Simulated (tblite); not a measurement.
**GFN2-xTB run of C2H3BeF3 (BeMe(CF3))**

Aim: the electronic atomisation energy of C2H3BeF3 (BeMe(CF3)) at GFN2-xTB, from 5 runs. The job is set up through a Python script.

Program for the calculation: tblite 0.8.0.

19 further runs of the same task are left out: 19 set aside as unsound or not needed.

### Step 1. The system as given

C2H3BeF3: 9 atoms, total charge 0, spin state singlet. As SMILES, `[CH3][Be][C](F)(F)F`. The shape was relaxed beforehand at GFN2-xTB.

Bond lengths: Be1–C2 1.705 Å, Be1–C6 1.799 Å, C6–F7 1.365 Å, C6–F8 1.366 Å, C6–F9 1.365 Å, C2–H3 1.091 Å, C2–H4 1.091 Å, C2–H5 1.091 Å. Some angles: C2–Be1–C6 178.9°, Be1–C6–F7 114.3°, Be1–C6–F8 113.6°, Be1–C6–F9 115.2°, F7–C6–F8 104.2°, F7–C6–F9 104.2°, F8–C6–F9 104.2°, Be1–C2–H3 114.6°, Be1–C2–H4 114.4°, Be1–C2–H5 114.3°.

### Step 2. The harmonic vibrations at GFN2-xTB

Contents of start.xyz:

```xyz
9
BeMe(CF3)
Be    -0.009250     0.018519     0.079224
C     -0.005344    -0.014994     1.783893
H     -0.819445     0.541890     2.250470
H      0.895372     0.398128     2.240839
H     -0.086819    -1.015035     2.213173
C      0.001102     0.023545    -1.719885
F     -1.092856    -0.563129    -2.288711
F      1.060069    -0.647813    -2.261800
F      0.057180     1.258899    -2.297192
```

Contents of xtb_job.py:

```python
# GFN2-xTB harmonic vibrations
import json
import numpy as np
from tblite.interface import Calculator
from tblite.interface import symbols_to_numbers
from ase.data import atomic_masses

symbols = list(map(str, np.loadtxt("start.xyz", skiprows=2, usecols=0, dtype=str, ndmin=1)))
numbers = np.array(symbols_to_numbers(symbols))
positions = np.loadtxt("start.xyz", skiprows=2, usecols=(1, 2, 3), ndmin=2) / 0.5291772

xtb = Calculator("GFN2-xTB", numbers, positions, charge=0, uhf=0)
xtb.set("verbosity", 0)
xtb.set("accuracy", 0.01)
result = xtb.singlepoint()
h = 0.005  # bohr
n = positions.size
H, D = np.zeros((n, n)), np.zeros((n, 3))
for a in range(n):
    g, d = [], []
    for sign in (1, -1):
        x = positions.ravel().copy()
        x[a] += sign * h
        xtb.update(x.reshape(-1, 3))
        y = xtb.singlepoint()
        g.append(y.get('gradient').ravel())
        d.append(y.get('dipole'))
    H[a], D[a] = (g[0] - g[1]) / (2 * h), (d[0] - d[1]) / (2 * h)
mass = np.repeat(atomic_masses[numbers], 3)
H = (H + H.T) / 2 / np.sqrt(np.outer(mass, mass))
# project out translations and rotations
com = positions - atomic_masses[numbers] @ positions / atomic_masses[numbers].sum()
T = [np.tile(v, len(numbers)) for v in np.eye(3)] + [np.cross(com, v).ravel() for v in np.eye(3)]
U, sv, _ = np.linalg.svd((np.array(T) * np.sqrt(mass)).T)
Q = U[:, (sv > 1e-3 * sv.max()).sum():]
w, V = np.linalg.eigh(Q.T @ H @ Q)
freq = np.sign(w) * np.sqrt(np.abs(w)) * 5140.487
inten = (((Q @ V).T / np.sqrt(mass)) @ D) ** 2
inten = inten.sum(axis=1) * 974.88
print(f"E = {result.get('energy'):.8f} Eh, max gradient {np.abs(result.get('gradient')).max():.2e} Eh/bohr")
print("mode   frequency/cm^-1   IR/(km/mol)")
for i, (v, s) in enumerate(zip(freq, inten), 1):
    print(f"{i:4d} {v:14.2f} {s:14.3f}")
zpe = freq[freq > 0].sum() / 2 / 219474.63
print(f"imaginary modes: {(freq < -10).sum()}, zero-point energy {zpe:.6f} Eh = {zpe * 2625.4996:.4f} kJ/mol")
out = {k: np.asarray(result.get(k)).tolist() for k in ("energy", "gradient", "charges", "dipole", "orbital-energies", "orbital-occupations")}
out.update(symbols=symbols, positions=(positions * 0.529177210903).tolist(), frequencies=freq.tolist(), intensities=inten.tolist(), zpe=zpe)
json.dump(out, open("results.json", "w"))
```

Started as:

```console
$ python xtb_job.py
```

Output:

```text
E = -20.63770192 Eh, max gradient 2.14e-05 Eh/bohr
mode   frequency/cm^-1   IR/(km/mol)
   1         -11.81          0.001
   2          29.34          2.288
   3          32.46          2.642
   4         182.75         38.089
   5         184.90         37.160
   6         311.46          9.012
   7         445.86         12.237
   8         446.15         12.282
   9         508.85        388.509
  10         509.56        387.755
  11         613.12         24.333
  12         888.65        216.290
  13         941.47        207.772
  14         944.42        206.707
  15        1117.32         49.159
  16        1378.61         59.100
  17        1460.02          1.221
  18        1460.63          1.196
  19        2969.46         22.417
  20        2970.65         22.558
  21        3005.72          2.192
imaginary modes: 1, zero-point energy 0.046478 Eh = 122.0275 kJ/mol
```

It took 1.4 s on 1 thread of Intel Xeon at 2.50GHz (Skylake/Cascade Lake), shared host.

### Step 3. The Be atom: the energy at GFN2-xTB

Contents of calc.py:

```python
import json
import numpy as np
from tblite.interface import Calculator
from tblite.interface import symbols_to_numbers

geometry = """
Be     0.000000     0.000000     0.000000
"""
lines = [l.split() for l in geometry.strip().splitlines()]
symbols = [l[0] for l in lines]
numbers = np.array(symbols_to_numbers(symbols))
positions = np.array([l[1:4] for l in lines], float) / 0.5291772

calculator = Calculator("GFN2-xTB", numbers, positions, charge=0, uhf=0)
calculator.set("accuracy", 0.1)
res = calculator.singlepoint()

print(f"E(total): {res.get('energy') * 2625.4996:.8f} kJ/mol")
eps = np.atleast_2d(res.get("orbital-energies")) * 27.211386
occ = np.atleast_2d(res.get("orbital-occupations"))
filled = occ.sum(axis=0) if eps.shape[0] == 1 else occ[0]
homo = np.nonzero(filled > 0.5)[0].max()
print("  MO   occupation   energy/eV")
for i in range(max(0, homo - 4), min(eps.shape[1], homo + 5)):
    print(f"{i + 1:4d} {filled[i]:10.4f} {eps[0, i]:12.4f}")
mu = res.get("dipole") * 2.541746
print(f"Dipole moment: {np.linalg.norm(mu):.4f} D, components " + " ".join(f"{c:.4f}" for c in mu))
q = res.get("charges")
print("Charges:", " ".join(f"{s}{i + 1}={c:+.4f}" for i, (s, c) in enumerate(zip(symbols, q))))
out = {k: np.asarray(res.get(k)).tolist() for k in ("energy", "gradient", "charges", "dipole", "orbital-energies", "orbital-occupations")}
out.update(symbols=symbols, positions=(positions * 0.529177210903).tolist())
json.dump(out, open("results.json", "w"))
```

Started as:

```console
$ python calc.py
```

Output:

```text
------------------------------------------------------------
  cycle        total energy    energy error   density error
------------------------------------------------------------
      1    -0.5691059816156  -5.6910598E-01   1.3389793E-16
      2    -0.5691059816156   0.0000000E+00   8.0338761E-17
------------------------------------------------------------

 total:                                   0.001 sec
E(total): -1494.18752709 kJ/mol
  MO   occupation   energy/eV
   1     2.0000      -7.7431
   2     0.0000      -3.1334
   3     0.0000      -3.1334
   4     0.0000      -3.1334
Dipole moment: 0.0000 D, components 0.0000 0.0000 0.0000
Charges: Be1=-0.0000
```

Wall time 0.4 s (1 thread of Intel Xeon at 2.50GHz (Skylake/Cascade Lake), shared host).

### Step 4. The C atom: the energy at GFN2-xTB

Contents of job.py:

```python
# GFN2-xTB single point
import json
import numpy as np
from tblite.interface import Calculator

symbols = ["C"]
numbers = np.array([6])
positions = np.array([
    [0.000000, 0.000000, 0.000000],
]) / 0.529177210903

calc = Calculator("GFN2-xTB", numbers, positions, charge=0, uhf=2)
calc.set("accuracy", 0.1)
calc.add("spin-polarization", 1.0)
result = calc.singlepoint()

print(f"Energy: {result.get('energy') * 627.5095:.8f} kcal/mol")
eps = np.atleast_2d(result.get("orbital-energies")) * 27.211386
occ = np.atleast_2d(result.get("orbital-occupations"))
filled = occ.sum(axis=0) if eps.shape[0] == 1 else occ[0]
homo = np.nonzero(filled > 0.5)[0].max()
print("  MO   occupation   energy/eV")
for i in range(max(0, homo - 4), min(eps.shape[1], homo + 5)):
    print(f"{i + 1:4d} {filled[i]:10.4f} {eps[0, i]:12.4f}")
mu = result.get("dipole") * 2.541746
print(f"dipole: {np.linalg.norm(mu):.4f} D, components " + " ".join(f"{c:.4f}" for c in mu))
q = result.get("charges")
print("Charges:", " ".join(f"{s}{i + 1}={c:+.4f}" for i, (s, c) in enumerate(zip(symbols, q))))
out = {k: np.asarray(result.get(k)).tolist() for k in ("energy", "gradient", "charges", "dipole", "orbital-energies", "orbital-occupations")}
out.update(symbols=symbols, positions=(positions * 0.529177210903).tolist())
json.dump(out, open("results.json", "w"))
```

Run the same way, it converges to -1.83865 Eh (log not shown).

### Step 5. The F atom: the energy at GFN2-xTB

Changes to job.py since step 4:

```diff
@@ -5,4 +5,4 @@
 
-symbols = ["C"]
-numbers = np.array([6])
+symbols = ["F"]
+numbers = np.array([9])
 positions = np.array([
@@ -11,8 +11,9 @@
 
-calc = Calculator("GFN2-xTB", numbers, positions, charge=0, uhf=2)
-calc.set("accuracy", 0.1)
-calc.add("spin-polarization", 1.0)
-result = calc.singlepoint()
+calculator = Calculator("GFN2-xTB", numbers, positions, charge=0, uhf=1)
+calculator.set("verbosity", 0)
+calculator.set("accuracy", 0.1)
+calculator.add("spin-polarization", 1.0)
+result = calculator.singlepoint()
 
-print(f"Energy: {result.get('energy') * 627.5095:.8f} kcal/mol")
+print(f"Total energy: {result.get('energy') * 627.5095:.8f} kcal/mol")
 eps = np.atleast_2d(result.get("orbital-energies")) * 27.211386
@@ -25,3 +26,3 @@
 mu = result.get("dipole") * 2.541746
-print(f"dipole: {np.linalg.norm(mu):.4f} D, components " + " ".join(f"{c:.4f}" for c in mu))
+print(f"|mu|: {np.linalg.norm(mu):.4f} D, components " + " ".join(f"{c:.4f}" for c in mu))
 q = result.get("charges")
```

Run the same way, it converges to -4.63430 Eh (log not shown).

### Step 6. The H atom: the energy at GFN2-xTB

Contents of start.xyz:

```xyz
1

H      0.000000     0.000000     0.000000
```

Contents of script.py:

```python
# GFN2-xTB single point
import json
import numpy as np
from tblite.interface import Calculator
from tblite.interface import symbols_to_numbers

symbols = list(map(str, np.loadtxt("start.xyz", skiprows=2, usecols=0, dtype=str, ndmin=1)))
numbers = np.array(symbols_to_numbers(symbols))
positions = np.loadtxt("start.xyz", skiprows=2, usecols=(1, 2, 3), ndmin=2) / 0.52917721

calculator = Calculator("GFN2-xTB", numbers, positions, charge=0, uhf=1)
calculator.set("verbosity", 0)
calculator.set("accuracy", 0.1)
calculator.add("spin-polarization", 1.0)
wfn = calculator.singlepoint()

print(f"Energy: {wfn.get('energy') * 27.211386:.8f} eV")
eps = np.atleast_2d(wfn.get("orbital-energies")) * 27.211386
occ = np.atleast_2d(wfn.get("orbital-occupations"))
filled = occ.sum(axis=0) if eps.shape[0] == 1 else occ[0]
homo = np.nonzero(filled > 0.5)[0].max()
print(f"HOMO {eps[0, homo]:.4f} eV")
if homo + 1 < eps.shape[1]:
    print(f"LUMO {eps[0, homo + 1]:.4f} eV, gap {eps[0, homo + 1] - eps[0, homo]:.4f} eV")
mu = wfn.get("dipole") * 2.541746
print(f"|mu|: {np.linalg.norm(mu):.4f} D, components " + " ".join(f"{c:.4f}" for c in mu))
q = wfn.get("charges")
print("Charges:", " ".join(f"{s}{i + 1}={c:+.4f}" for i, (s, c) in enumerate(zip(symbols, q))))
out = {k: np.asarray(wfn.get(k)).tolist() for k in ("energy", "gradient", "charges", "dipole", "orbital-energies", "orbital-occupations")}
out.update(symbols=symbols, positions=(positions * 0.529177210903).tolist())
json.dump(out, open("results.json", "w"))
```

Run the same way, it converges to -0.42930 Eh (log not shown).

### Step 7. Summary of results

Level: GFN2-xTB.

| quantity | value |
| --- | --- |
| molecule: total energy | -20.63770 Eh |
| molecule: dipole moment | 4.85 D |
| molecule: HOMO energy | -11.60 eV |
| molecule: LUMO energy | -7.06 eV |
| molecule: HOMO–LUMO gap | 4.54 eV |
| molecule: largest force on an atom | 0.001 eV/Å |
| molecule: lowest harmonic wavenumber | 12i cm⁻¹ (imaginary) |
| molecule: highest harmonic wavenumber | 3006 cm⁻¹ |
| Be atom: total energy | -0.56911 Eh |
| Be atom: dipole moment | 0.00 D |
| Be atom: HOMO energy | -7.74 eV |
| Be atom: LUMO energy | -3.13 eV |
| Be atom: HOMO–LUMO gap | 4.61 eV |
| Be atom: largest force on an atom | 0.000 eV/Å |
| C atom: total energy | -1.83865 Eh |
| C atom: dipole moment | 0.00 D |
| C atom: HOMO energy (as the program lists it) | -14.11 eV |
| C atom: largest force on an atom | 0.000 eV/Å |
| F atom: total energy | -4.63430 Eh |
| F atom: dipole moment | 0.00 D |
| F atom: HOMO energy (as the program lists it) | -16.56 eV |
| F atom: largest force on an atom | 0.000 eV/Å |
| H atom: total energy | -0.42930 Eh |
| H atom: dipole moment | 0.00 D |
| H atom: HOMO energy (as the program lists it) | -12.66 eV |
| H atom: largest force on an atom | 0.000 eV/Å |
| electronic atomisation energy | 32.668 eV |

In words: Taking the molecule apart into free atoms costs 32.67 eV (3152 kJ/mol), before zero-point energy and without spin-orbit coupling. Tight-binding and semi-empirical models aren't fitted to free atoms, so this value can be far from the true one. 1 mode is imaginary (lowest 12i cm⁻¹); so small a value may be numerical noise or a very soft motion.
